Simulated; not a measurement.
# InTe3W: what a guessed cell relaxes into, part 2 of 3

Where does this trial cell of InTe3W go when cell and atoms are let free?

DFT PBE, scalar-relativistic, plane waves, PAW. Earlier steps stand in the parts before.

## 3. Rough relaxation on the coarse mesh

File input.yaml:

```yaml
crystal:
  lattice:
    - [4.94915749, 0.0, 0.0]
    - [0.0, 4.94915749, 0.0]
    - [0.0, 0.0, 4.94915749]
  atoms:
    - { symbol: In, position: [0.5, 0.5, 0.5] }
    - { symbol: Te, position: [0.5, 0.5, 0.0] }
    - { symbol: Te, position: [0.0, 0.5, 0.5] }
    - { symbol: Te, position: [0.5, 0.0, 0.5] }
    - { symbol: W, position: [0.0, 0.0, 0.0] }
basis:
  ecutwfc: 420
kpoints:
  mp_grid: { grid: [4, 4, 4] }
hamiltonian:
  xc: pbe
scf:
  occupations: { method: gaussian, width: 0.1 }
  lower_state_search: "off"
output:
  forces: true
  stress: true
  eigenvalues: true
relax:
  adjacent_minimum: "off"
  f_tol: 0.04
  max_steps: 70
  cell: { stress_tol: 0.4 }
```

On the command line:

```console
$ dft run input.yaml --threads 1 --pin off --max-ram 2560MiB --backend cpu --events-out ev --progress --plain --runs-dir out
```

What it wrote:

```text
Warning: RAYON_NUM_THREADS=1 ignored (pool sized by the plan → 1); use --threads N
Engine: dft, aarch64-unknown-linux-gnu
Pseudopotentials: kind: paw
Pseudopotential: In, paw, valence charge 13, recommended cutoff 420 eV (normal), In.paw
Pseudopotential: Te, paw, valence charge 16, recommended cutoff 420 eV (normal), Te.paw
Pseudopotential: W, paw, valence charge 14, recommended cutoff 420 eV (normal), W.paw
Functional definition: PBE
  parameter kappa = 0.804
  parameter beta = 0.06672455060314922
  exchange = pbe_x(kappa = kappa, mu = beta*pi^2/3)
  correlation = pbe_c(beta = beta)
Crystal: 5 atoms, lattice volume = 121.225 Å³
Basis set: ecut = 420 eV, 2373 PW (Γ), exchange–correlation on 72×72×72 points (8 copies of the dense FFT grid, shifted against one another)
Bands: 45, of which v1, the nominal top of the filled ones, is band 38 counted from 1 (37 counted from 0)
Symmetry: 48 space group operations
Space group: Pm-3m (ITA 221), of the structure as read, at distance tolerance 4.9e-5 Å
k-points: 10 of 64
Non-local potential: In, projectors of the file, l = 0: 2, l = 1: 2, l = 2: 2, l = 3: 2
Non-local potential: Te, projectors of the file, l = 0: 2, l = 1: 2, l = 2: 2, l = 3: 2
Non-local potential: W, projectors of the file, l = 0: 3, l = 1: 2, l = 2: 2, l = 3: 1
PAW form: soft (Blöchl's): semilocal exchange-correlation on the pseudo side does not see the compensation charge
PAW one-centre angular grid: In, 590 points (default); XC on 64 Gauss nodes
PAW one-centre angular grid: Te, 590 points (default); XC on 64 Gauss nodes
PAW one-centre angular grid: W, 590 points (default); XC on 64 Gauss nodes
Initial density: superposition of atomic densities (neutral atoms: chi_scale 0, normalization atom), corrected by the library's trained network
Initial wavefunctions: pseudopotential atomic-orbital guess
Functional: x = pbe(κ = 0.804, μ = 0.2195149727645171), c = pbe(β = 0.06672455060314922)
SCF iter   1: F=—  HF=-36911.148068 eV  |F-HF|=—  |Δ(HF+E_count)|=         —  Δρ=1.46e-2  dr2=7.22e-1  ethr=1.77e-3  ⟨swp⟩=7.8  Hψ=1940  notcnv=0
preconditioner: auto → Kerker (q_TF=auto, 2.518 Å⁻¹)  [metal: Δε(μ)=0.048 eV  Ē_g=10.317 eV  σ=0.100 eV  W_gap=0.25  n_scr=26 (ndim 8)  ℏωp=20.5 eV  f_vac=0.000  D(μ)=7.19/eV (n_scr^D=80)]
SCF iter   2: F=—  HF=-36911.103493 eV  |F-HF|=—  |Δ(HF+E_count)|=   4.46e-2  Δρ=8.55e-3  dr2=2.54e-1  ethr=9.63e-4  ⟨swp⟩=1.2  Hψ=537  notcnv=0
SCF iter   3: F=—  HF=-36911.081994 eV  |F-HF|=—  |Δ(HF+E_count)|=   2.15e-2  Δρ=1.16e-3  dr2=1.82e-3  ethr=3.39e-4  ⟨swp⟩=2.0  Hψ=472  notcnv=0  defer=1
SCF iter   4: F=—  HF=-36911.082077 eV  |F-HF|=—  |Δ(HF+E_count)|=   8.25e-5  Δρ=4.12e-4  dr2=6.53e-4  ethr=2.42e-6  ⟨swp⟩=2.1  Hψ=685  notcnv=0  defer=1
SCF iter   5: F=—  HF=-36911.082014 eV  |F-HF|=—  |Δ(HF+E_count)|=   6.26e-5  Δρ=1.19e-4  dr2=5.02e-5  ethr=8.70e-7  ⟨swp⟩=1.3  Hψ=438  notcnv=0  defer=1
SCF iter   6: F=—  HF=-36911.082003 eV  |F-HF|=—  |Δ(HF+E_count)|=   1.14e-5  Δρ=3.50e-5  dr2=3.31e-6  ethr=6.70e-8  ⟨swp⟩=2.0  Hψ=542  notcnv=0  defer=1
SCF iter   7: F=—  HF=-36911.082003 eV  |F-HF|=—  |Δ(HF+E_count)|=   7.85e-8  Δρ=9.26e-6  dr2=1.74e-7  ethr=4.42e-9  ⟨swp⟩=2.0  Hψ=516  notcnv=0  defer=1
SCF iter   8: F=-36911.082003 eV  HF=-36911.082003 eV  |F-HF|=1.09e-10  |Δ(HF+E_count)|=   1.02e-8  Δρ=1.16e-6  dr2=1.28e-9  ethr=1.33e-10  ⟨swp⟩=10.3  Hψ=1895  notcnv=0
SCF 1 converged in 8 iterations: F = -36911.082003 eV  dr2 = 1.28e-9
relax step   1: F+E_penalty+E_count = -36911.08200258 eV  Δ(F+E_penalty+E_count) = +0.000e0 eV  max|allowed force component| = 2.635e-29 eV/Å  Δτ_max = 0.0000 Å  P = +25.868 GPa  Ω = 121.225 Å³  (8 SCF iters, dr2 threshold 1.00e-7 eV, accepted)
Crystal: 5 atoms, lattice volume = 139.833 Å³
Basis set: ecut = 420 eV, 2777 PW (Γ), exchange–correlation on 72×72×72 points (8 copies of the dense FFT grid, shifted against one another)
Initial density: handed on by an earlier stage of this run
Initial wavefunctions: those handed on with the density
iter 1 solved again at ethr=5.17e-5 eV; its pass at ethr=3.10e-3 eV (dr2=3.88e-2 eV) is discarded
SCF iter   1: F=—  HF=-36912.995510 eV  |F-HF|=—  |Δ(HF+E_count)|=         —  Δρ=4.46e-3  dr2=3.83e-2  ethr=5.17e-5  ⟨swp⟩=1.1  Hψ=2424  notcnv=0
preconditioner: auto → Kerker (q_TF=auto, 2.459 Å⁻¹)  [metal: Δε(μ)=0.026 eV  Ē_g=9.427 eV  σ=0.100 eV  W_gap=0.15  n_scr=32 (ndim 8)  ℏωp=19.1 eV  f_vac=0.000  D(μ)=7.03/eV (n_scr^D=80)]
SCF iter   2: F=—  HF=-36912.993618 eV  |F-HF|=—  |Δ(HF+E_count)|=   1.89e-3  Δρ=2.88e-3  dr2=1.71e-2  ethr=5.11e-5  ⟨swp⟩=1.0  Hψ=450  notcnv=0
SCF iter   3: F=—  HF=-36912.991938 eV  |F-HF|=—  |Δ(HF+E_count)|=   1.68e-3  Δρ=3.44e-4  dr2=2.03e-4  ethr=2.28e-5  ⟨swp⟩=2.0  Hψ=544  notcnv=0
SCF iter   4: F=—  HF=-36912.991891 eV  |F-HF|=—  |Δ(HF+E_count)|=   4.76e-5  Δρ=1.25e-4  dr2=3.03e-5  ethr=2.70e-7  ⟨swp⟩=2.1  Hψ=639  notcnv=0
SCF iter   5: F=—  HF=-36912.991893 eV  |F-HF|=—  |Δ(HF+E_count)|=   2.23e-6  Δρ=3.39e-5  dr2=2.96e-6  ethr=4.05e-8  ⟨swp⟩=2.1  Hψ=578  notcnv=0
SCF iter   6: F=-36912.991893 eV  HF=-36912.991893 eV  |F-HF|=1.14e-7  |Δ(HF+E_count)|=   4.00e-7  Δρ=1.20e-5  dr2=4.17e-7  ethr=6.67e-10  ⟨swp⟩=7.5  Hψ=2042  notcnv=0
SCF 2 converged in 6 iterations: F = -36912.991893 eV  dr2 = 4.17e-7
relax step   2: F+E_penalty+E_count = -36912.99189304 eV  Δ(F+E_penalty+E_count) = -1.910e0 eV  max|allowed force component| = 7.310e-29 eV/Å  Δτ_max = 0.0000 Å  P = +9.137 GPa  Ω = 139.833 Å³  energy of the carried Pulay correction = -5.900e-3 eV  (6 SCF iters, dr2 threshold 5.00e-7 eV, accepted)
Crystal: 5 atoms, lattice volume = 152.592 Å³
Basis set: ecut = 420 eV, 2945 PW (Γ), exchange–correlation on 72×72×72 points (8 copies of the dense FFT grid, shifted against one another)
iter 1 solved again at ethr=7.16e-6 eV; its pass at ethr=3.10e-3 eV (dr2=5.37e-3 eV) is discarded
SCF iter   1: F=—  HF=-36913.455048 eV  |F-HF|=—  |Δ(HF+E_count)|=         —  Δρ=1.71e-3  dr2=5.86e-3  ethr=7.16e-6  ⟨swp⟩=2.9  Hψ=2463  notcnv=0
preconditioner: auto → Kerker (q_TF=auto, 2.424 Å⁻¹)  [metal: Δε(μ)=0.010 eV  Ē_g=9.058 eV  σ=0.100 eV  W_gap=0.06  n_scr=32 (ndim 8)  ℏωp=18.3 eV  f_vac=0.000  D(μ)=9.94/eV (n_scr^D=92)]
SCF iter   2: F=—  HF=-36913.455228 eV  |F-HF|=—  |Δ(HF+E_count)|=   1.80e-4  Δρ=1.08e-3  dr2=2.07e-3  ethr=7.16e-6  ⟨swp⟩=1.0  Hψ=450  notcnv=0
SCF iter   3: F=—  HF=-36913.455397 eV  |F-HF|=—  |Δ(HF+E_count)|=   1.69e-4  Δρ=1.73e-4  dr2=5.80e-5  ethr=2.76e-6  ⟨swp⟩=2.0  Hψ=544  notcnv=0
SCF iter   4: F=—  HF=-36913.455283 eV  |F-HF|=—  |Δ(HF+E_count)|=   1.14e-4  Δρ=6.08e-5  dr2=1.03e-5  ethr=7.74e-8  ⟨swp⟩=2.1  Hψ=578  notcnv=0
iter 5 did not close the SCF: its close was put off for the readings that it lacked (scf_convergence_deferred on its scf_iter line)
SCF iter   5: F=-36913.455284 eV  HF=-36913.455284 eV  |F-HF|=1.46e-7  |Δ(HF+E_count)|=   6.56e-7  Δρ=1.62e-5  dr2=4.57e-7  ethr=1.38e-8  ⟨swp⟩=2.0  Hψ=525  notcnv=0
SCF iter   6: F=-36913.455284 eV  HF=-36913.455284 eV  |F-HF|=2.67e-8  |Δ(HF+E_count)|=   5.32e-8  Δρ=4.00e-6  dr2=4.25e-8  ethr=6.10e-10  ⟨swp⟩=4.2  Hψ=1769  notcnv=0
SCF 3 converged in 6 iterations: F = -36913.455284 eV  dr2 = 4.25e-8
relax step   3: F+E_penalty+E_count = -36913.45528399 eV  Δ(F+E_penalty+E_count) = -4.634e-1 eV  max|allowed force component| = 4.365e-30 eV/Å  Δτ_max = 0.0000 Å  P = +3.130 GPa  Ω = 152.592 Å³  energy of the carried Pulay correction = -9.485e-3 eV  (6 SCF iters, dr2 threshold 5.00e-7 eV, accepted)
Crystal: 5 atoms, lattice volume = 160.201 Å³
Basis set: ecut = 420 eV, 3119 PW (Γ), exchange–correlation on 72×72×72 points (8 copies of the dense FFT grid, shifted against one another)
iter 1 solved again at ethr=1.52e-6 eV; its pass at ethr=3.10e-3 eV (dr2=1.14e-3 eV) is discarded
SCF iter   1: F=—  HF=-36913.540687 eV  |F-HF|=—  |Δ(HF+E_count)|=         —  Δρ=8.94e-4  dr2=1.32e-3  ethr=1.52e-6  ⟨swp⟩=2.5  Hψ=2594  notcnv=0
preconditioner: auto → Kerker (q_TF=auto, 2.404 Å⁻¹)  [metal: Δε(μ)=0.016 eV  Ē_g=8.810 eV  σ=0.100 eV  W_gap=0.09  n_scr=32 (ndim 8)  ℏωp=17.8 eV  f_vac=0.001  D(μ)=10.56/eV (n_scr^D=92)]
SCF iter   2: F=—  HF=-36913.540748 eV  |F-HF|=—  |Δ(HF+E_count)|=   6.09e-5  Δρ=5.64e-4  dr2=5.00e-4  ethr=1.52e-6  ⟨swp⟩=1.0  Hψ=450  notcnv=0
SCF iter   3: F=—  HF=-36913.540812 eV  |F-HF|=—  |Δ(HF+E_count)|=   6.39e-5  Δρ=9.31e-5  dr2=1.80e-5  ethr=6.67e-7  ⟨swp⟩=2.0  Hψ=561  notcnv=0
SCF iter   4: F=—  HF=-36913.540705 eV  |F-HF|=—  |Δ(HF+E_count)|=   1.06e-4  Δρ=3.97e-5  dr2=3.89e-6  ethr=2.40e-8  ⟨swp⟩=2.2  Hψ=580  notcnv=0
SCF iter   5: F=—  HF=-36913.540706 eV  |F-HF|=—  |Δ(HF+E_count)|=   6.70e-7  Δρ=1.51e-5  dr2=7.22e-7  ethr=5.19e-9  ⟨swp⟩=1.1  Hψ=452  notcnv=0
SCF iter   6: F=-36913.540706 eV  HF=-36913.540706 eV  |F-HF|=1.15e-8  |Δ(HF+E_count)|=   3.67e-9  Δρ=2.85e-6  dr2=2.66e-8  ethr=6.67e-10  ⟨swp⟩=4.9  Hψ=1533  notcnv=0
SCF 4 converged in 6 iterations: F = -36913.540706 eV  dr2 = 2.66e-8
relax step   4: F+E_penalty+E_count = -36913.54070597 eV  Δ(F+E_penalty+E_count) = -8.542e-2 eV  max|allowed force component| = 7.073e-30 eV/Å  Δτ_max = 0.0000 Å  P = +0.615 GPa  Ω = 160.201 Å³  energy of the carried Pulay correction = -1.147e-2 eV  (6 SCF iters, dr2 threshold 5.00e-7 eV, accepted)
Crystal: 5 atoms, lattice volume = 162.433 Å³
Basis set: ecut = 420 eV, 3191 PW (Γ), exchange–correlation on 72×72×72 points (8 copies of the dense FFT grid, shifted against one another)
iter 1 solved again at ethr=7.18e-7 eV; its pass at ethr=3.10e-3 eV (dr2=5.39e-4 eV) is discarded
SCF iter   1: F=—  HF=-36913.544232 eV  |F-HF|=—  |Δ(HF+E_count)|=         —  Δρ=4.00e-4  dr2=6.69e-4  ethr=7.18e-7  ⟨swp⟩=2.1  Hψ=2399  notcnv=0
preconditioner: auto → Kerker (q_TF=auto, 2.399 Å⁻¹)  [metal: Δε(μ)=0.022 eV  Ē_g=8.752 eV  σ=0.100 eV  W_gap=0.12  n_scr=32 (ndim 8)  ℏωp=17.7 eV  f_vac=0.001  D(μ)=10.78/eV (n_scr^D=122)]
SCF iter   2: F=—  HF=-36913.544215 eV  |F-HF|=—  |Δ(HF+E_count)|=   1.71e-5  Δρ=2.15e-4  dr2=1.57e-4  ethr=7.18e-7  ⟨swp⟩=1.0  Hψ=450  notcnv=0
SCF iter   3: F=—  HF=-36913.544106 eV  |F-HF|=—  |Δ(HF+E_count)|=   1.08e-4  Δρ=4.67e-5  dr2=4.22e-6  ethr=2.09e-7  ⟨swp⟩=1.0  Hψ=450  notcnv=0
iter 4 did not close the SCF: its close was put off for the readings that it lacked (scf_convergence_deferred on its scf_iter line)
SCF iter   4: F=-36913.544107 eV  HF=-36913.544107 eV  |F-HF|=3.99e-8  |Δ(HF+E_count)|=   1.11e-6  Δρ=1.21e-5  dr2=2.41e-7  ethr=5.63e-9  ⟨swp⟩=2.0  Hψ=631  notcnv=0
iter 5 did not close the SCF: its close was put off for the readings that it lacked (scf_convergence_deferred on its scf_iter line)
SCF iter   5: F=-36913.544107 eV  HF=-36913.544107 eV  |F-HF|=8.44e-8  |Δ(HF+E_count)|=   8.58e-8  Δρ=6.24e-6  dr2=1.31e-7  ethr=3.21e-10  ⟨swp⟩=2.0  Hψ=619  notcnv=0
SCF iter   6: F=-36913.544107 eV  HF=-36913.544107 eV  |F-HF|=2.20e-9  |Δ(HF+E_count)|=   4.81e-9  Δρ=1.30e-6  dr2=5.50e-9  ethr=1.75e-10  ⟨swp⟩=2.7  Hψ=1352  notcnv=0
SCF 5 converged in 6 iterations: F = -36913.544107 eV  dr2 = 5.50e-9
relax step   5: F+E_penalty+E_count = -36913.54410742 eV  Δ(F+E_penalty+E_count) = -3.401e-3 eV  max|allowed force component| = 1.070e-29 eV/Å  Δτ_max = 0.0000 Å  P = -0.039 GPa  Ω = 162.433 Å³  energy of the carried Pulay correction = -1.203e-2 eV  (6 SCF iters, dr2 threshold 5.00e-7 eV, accepted)
Basis set: ecut = 420 eV, 3191 PW (Γ), exchange–correlation on 80×80×80 points (8 copies of the dense FFT grid, shifted against one another)
Initial wavefunctions: pseudopotential atomic-orbital guess (no wavefunctions were taken with the density)
iter 1 solved again at ethr=2.58e-7 eV; its pass at ethr=3.10e-3 eV (dr2=1.94e-4 eV) is discarded
SCF iter   1: F=—  HF=-36913.555860 eV  |F-HF|=—  |Δ(HF+E_count)|=         —  Δρ=4.88e-4  dr2=2.39e-5  ethr=2.58e-7  ⟨swp⟩=3.6  Hψ=2897  notcnv=0
preconditioner: auto → Kerker (q_TF=auto, 2.399 Å⁻¹)  [metal: Δε(μ)=0.022 eV  Ē_g=8.755 eV  σ=0.100 eV  W_gap=0.12  n_scr=32 (ndim 8)  ℏωp=17.7 eV  f_vac=0.001  D(μ)=10.80/eV (n_scr^D=122)]
SCF iter   2: F=—  HF=-36913.558958 eV  |F-HF|=—  |Δ(HF+E_count)|=   3.10e-3  Δρ=2.49e-4  dr2=4.48e-6  ethr=3.19e-8  ⟨swp⟩=2.0  Hψ=593  notcnv=0
SCF iter   3: F=—  HF=-36913.560025 eV  |F-HF|=—  |Δ(HF+E_count)|=   1.07e-3  Δρ=2.97e-5  dr2=1.79e-7  ethr=5.97e-9  ⟨swp⟩=2.0  Hψ=595  notcnv=0
SCF iter   4: F=—  HF=-36913.560037 eV  |F-HF|=—  |Δ(HF+E_count)|=   1.21e-5  Δρ=3.20e-6  dr2=1.93e-8  ethr=2.39e-10  ⟨swp⟩=2.2  Hψ=705  notcnv=0
iter 5 did not close the SCF: its close was put off for the readings that it lacked (scf_convergence_deferred on its scf_iter line)
SCF iter   5: F=-36913.560037 eV  HF=-36913.560037 eV  |F-HF|=5.89e-10  |Δ(HF+E_count)|=   7.90e-8  Δρ=5.85e-7  dr2=1.19e-9  ethr=2.57e-11  ⟨swp⟩=2.2  Hψ=622  notcnv=0
SCF iter   6: F=-36913.560037 eV  HF=-36913.560037 eV  |F-HF|=7.28e-12  |Δ(HF+E_count)|=  1.09e-10  Δρ=2.34e-7  dr2=1.08e-10  ethr=1.59e-12  ⟨swp⟩=3.4  Hψ=1683  notcnv=0
SCF 6 converged in 6 iterations: F = -36913.560037 eV  dr2 = 1.08e-10
relax step   6: F+E_penalty+E_count = -36913.56003710 eV  Δ(F+E_penalty+E_count) = -1.593e-2 eV  max|allowed force component| = 1.888e-29 eV/Å  Δτ_max = 0.0000 Å  P = +0.131 GPa  Ω = 162.433 Å³  stress off target by 1.31e-1 GPa  SCF on the basis re-selected at this cell (its energy is not comparable with the rows above)  (6 SCF iters)
basis re-selected at this cell: Δ(F+E_penalty+E_count) = -1.593e-2 eV, ΔP = +0.169 GPa vs the last step (what re-selecting the basis moved, of the pressure what is left beyond the Pulay correction that the steps carried, after the strain that the cell walked since its last selection, with what the two solves' SCF thresholds leave and, on support functions, any second-order correction that the steps lacked; it is no measure of the basis error at this ecutwfc). The dense FFT grid was sized anew with the basis: this SCF ran on 40×40×40 points, the steps before it on 36×36×36, so part of this shift can come from that change (see relax.cell in the input reference). This SCF's stress stands 1.31e-1 GPa from its target on what of the cell is left free (relax.cell.stress_tol is 4.00e-1 GPa) and its largest allowed force component is 1.89e-29 eV/Å (relax.f_tol is 4.00e-2 eV/Å): within both
SCF converged after 6 iterations
Free energy (F): -36913.560037 eV
Harris-Foulkes:  -36913.560037 eV  (|F-HF|=7.28e-12)
Internal energy: -36913.506004 eV  (E = F + TS)
E sigma→0 (E₀):  -36913.533020 eV
Entropy (-TS):   -0.054034 eV (-10.807 meV/atom)
Fermi energy:    8.555583 eV
--- Per-component energies (eV) ---
  E_band       = -1103.123766
  E_kinetic    = 1223.113755
  E_local      = -6496.811779  (includes V_loc(G=0)·N_el)
  E_nonlocal   = -557.448677
  E_hartree    = 3467.773392
  E_xc         = -846.068415
  E_vxc        = -638.545556  (∫ρ·V_xc dr)
  E_paw        = -26705.166736  (= ΣΔE_a)
  E_vpaw       = -1568.977940  (= ΣTr[D̂ρ^β])
  E_aug_tail   = -0.000571  (compensation charges beyond the density's cutoff)
  E_ewald      = -6998.896972
  E_smearing   = -0.054034  (= −TS)
  E_closure    = 0.000000  (closes the sum)
  Σ components = -36913.560037   (vs F -36913.560037, Δ=0.00e0)
--- Forces (eV/Å), atoms counted from 1 ---
  atom   1  In    -0.00000000     0.00000000     0.00000000
  atom   2  Te    -0.00000000     0.00000000     0.00000000
  atom   3  Te    -0.00000000    -0.00000000    -0.00000000
  atom   4  Te    -0.00000000    -0.00000000     0.00000000
  atom   5  W     -0.00000000    -0.00000000     0.00000000
  max |Σ_I F_I| component: 3.18e-29 eV/Å
--- Stress (GPa, compression-positive) ---
        0.130515      -0.000000       0.000000
       -0.000000       0.130515       0.000000
        0.000000       0.000000       0.130515
  P = ⅓ Tr σ = 0.1305 GPa (1.305 kbar)
--- Band table (eV; the first three rows and the last of 10) ---
  k-point 0: bands = ["-66.2095", "-30.3463", "-30.3463", "-30.3463", "-28.2138", "-28.2087", "-28.2087", "-28.1851", "-28.1851", "-28.1851", "-28.1748", "-28.1748", "-28.1748", "-28.1464", "-28.1464", "-28.1418", "-28.1405", "-28.1405", "-28.1405", "-6.4933", "-6.4933", "-6.1476", "-6.1476", "-6.1476", "-3.9698", "-1.2296", "-1.2296", "3.8215", "3.8215", "3.8215", "5.8881", "7.6827", "7.6827", "7.6827", "7.9371", "7.9371", "7.9371", "8.2721", "8.2721", "8.2776", "8.3236", "8.3236", "8.3236", "13.8425", "13.8425"]
  k-point 1: bands = ["-66.2095", "-30.3464", "-30.3463", "-30.3463", "-28.2129", "-28.2087", "-28.2086", "-28.1851", "-28.1836", "-28.1836", "-28.1763", "-28.1763", "-28.1748", "-28.1464", "-28.1458", "-28.1424", "-28.1405", "-28.1405", "-28.1405", "-6.4930", "-6.4611", "-6.1517", "-6.1517", "-6.1476", "-3.7587", "-1.7901", "-1.2134", "3.8197", "3.9627", "3.9627", "6.2505", "6.9709", "7.1772", "7.1772", "7.2919", "7.6326", "7.6326", "8.3407", "8.4004", "8.9527", "8.9527", "8.9931", "10.2255", "12.9249", "13.7887"]
  k-point 2: bands = ["-66.2095", "-30.3464", "-30.3463", "-30.3463", "-28.2121", "-28.2087", "-28.2084", "-28.1851", "-28.1800", "-28.1800", "-28.1798", "-28.1798", "-28.1748", "-28.1464", "-28.1449", "-28.1433", "-28.1405", "-28.1405", "-28.1405", "-6.4926", "-6.4291", "-6.1558", "-6.1558", "-6.1475", "-3.3638", "-2.4942", "-1.1971", "4.0230", "4.1291", "4.1291", "5.4189", "6.5967", "6.8108", "6.8108", "7.3960", "7.3960", "8.3582", "8.4714", "9.3615", "9.4393", "9.4393", "9.5423", "10.4565", "12.2366", "13.3827"]
  k-point 9: bands = ["-66.2095", "-30.3464", "-30.3464", "-30.3464", "-28.2086", "-28.2086", "-28.2086", "-28.1805", "-28.1805", "-28.1805", "-28.1793", "-28.1793", "-28.1793", "-28.1445", "-28.1445", "-28.1445", "-28.1420", "-28.1397", "-28.1397", "-6.3835", "-6.3835", "-6.1645", "-6.1645", "-6.1645", "-2.3821", "-2.3821", "-2.3821", "0.3348", "5.1322", "5.1322", "5.1322", "7.1623", "8.4911", "8.4911", "8.4911", "8.5650", "8.5650", "8.5736", "8.5736", "9.1898", "9.1898", "9.1898", "11.6954", "11.6954", "11.6954"]
--- Relaxed structure (5 steps of the walk, 5 accepted, 1 SCFs on fresh bases) ---
  F+E_penalty+E_count = -36913.56003710 eV   max|allowed force component| = 1.888e-29 eV/Å   (the final SCF, on the basis selected at the relaxed cell)
  cell:  # Å, volume = 162.4331 Å³
    - [5.456215097706284, -1.6370404527291505e-33, 2.1185229388259594e-33]
    - [-6.098778157226247e-34, 5.456215097706284, -5.1358131850326295e-34]
    - [-1.4765462906968809e-33, -5.1358131850326295e-34, 5.456215097706284]
  atoms:
    - { symbol: In, position: [0.5, 0.5, 0.5] }
    - { symbol: Te, position: [0.5, 0.5, -1.1350003879524949e-36] }
    - { symbol: Te, position: [-6.972145240844004e-36, 0.5, 0.5] }
    - { symbol: Te, position: [0.5, 6.4857165027123816e-37, 0.5] }
    - { symbol: W, position: [1.8970720770213385e-35, 1.3620004655242535e-35, 2.1078578632888803e-36] }
```

It took 27 s on 1 thread of Arm Neoverse V1, shared host; peak memory 0.44 GiB.

The steps of the relaxation:

```
step  energy from step 1 (eV/cell)  largest force component (eV/Å)  pressure (GPa)  volume (Å³)
   1                        0.0000                          0.0000           25.87       121.23
   2                       -1.9099                          0.0000            9.14       139.83
   3                       -2.3733                          0.0000            3.13       152.59
   4                       -2.4587                          0.0000            0.61       160.20
   5                       -2.4621                          0.0000           -0.04       162.43
   6                       -2.4780                          0.0000            0.13       162.43
```

Step 1 is the start. Step 6 repeats the geometry before it on a plane-wave basis chosen anew for that cell, so its energy need not be comparable with the rows above.

|  | before | after | change |
| --- | --- | --- | --- |
| a (Å) | 4.949 | 5.456 | +10.2 % |
| b (Å) | 4.949 | 5.456 | +10.2 % |
| c (Å) | 4.949 | 5.456 | +10.2 % |
| volume (Å³/atom) | 24.25 | 32.49 | +34.0 % |
| shortest distance (Å) | 2.475 | 2.728 | +10.2 % |
| space group (0.01 Å) | Pm-3m | Pm-3m | same |

Forces and stress were held to the start's 48 operations: a distortion of lower symmetry was not tested.

(Continued in part 3 of 3.)
